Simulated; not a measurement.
# NbGaC: the cost of one run

Program: an electronic-structure code. Level of theory: DFT PBE, scalar-relativistic, plane waves, PAW. These are calculated values, not measurements.

## (1) Starting point

Symmetry: P4/nmm, No. 129, tetragonal system. The conventional cell has a = 3.765 Å, b = 3.765 Å, c = 6.004 Å, α = 90.00°, β = 90.00°, γ = 90.00°. Nb (site symmetry 4mm) has 4 Ga at 2.73 Å and 5 C at 2.76 to 2.79 Å in its first shell of neighbours. Ga (site symmetry -4m2) has 4 C at 2.25 Å in its first shell of neighbours. Around C (site symmetry 4mm) lie 4 Ga at 2.25 Å and 5 Nb at 2.76 to 2.79 Å.

As a file:

```
CELL_PARAMETERS angstrom
3.76454 0.00000 0.00000
0.00000 3.76454 0.00000
0.00000 0.00000 6.00350
ATOMIC_POSITIONS crystal
Nb 0.50000 0.00000 0.67000
Nb 0.00000 0.50000 0.33000
Ga 0.00000 0.00000 0.00000
Ga 0.50000 0.50000 0.00000
C 0.50000 0.00000 0.20560
C 0.00000 0.50000 0.79440
```

This is candidate A: KLiTe type (P4/nmm, No. 129).

(A quick probe on a coarse mesh, which set the mesh and smearing, is not shown.)

## (3) A loose first relaxation (candidate A)

The input, input.yaml:

```yaml
crystal:
  lattice:
    - [3.7645390669, 0.0, 0.0]
    - [0.0, 3.7645390669, 0.0]
    - [0.0, 0.0, 6.0035023722]
  atoms:
    - { symbol: Nb, position: [0.5, 0.0, 0.67] }
    - { symbol: Nb, position: [0.0, 0.5, 0.33] }
    - { symbol: Ga, position: [0.0, 0.0, 0.0] }
    - { symbol: Ga, position: [0.5, 0.5, 0.0] }
    - { symbol: C, position: [0.5, 0.0, 0.2056] }
    - { symbol: C, position: [0.0, 0.5, 0.7944] }
basis:
  ecutwfc: 420
kpoints:
  mp_grid: { grid: [4, 4, 4] }
hamiltonian:
  xc: pbe
scf:
  occupations: { method: gaussian, width: 0.1 }
  lower_state_search: "off"
output:
  forces: true
  stress: true
  eigenvalues: true
relax:
  adjacent_minimum: "off"
  f_tol: 0.04
  max_steps: 70
  cell: { stress_tol: 0.4 }
```

Launch:

```bash
$ dft run input.yaml --threads 1 --pin off --max-ram 2560MiB --backend cpu --events-out ev --progress --plain --runs-dir out
```

Q: Estimate wall time and peak memory on 1 thread of Arm Neoverse V2, shared host.

About 47 s, with a peak of 0.38 GiB.
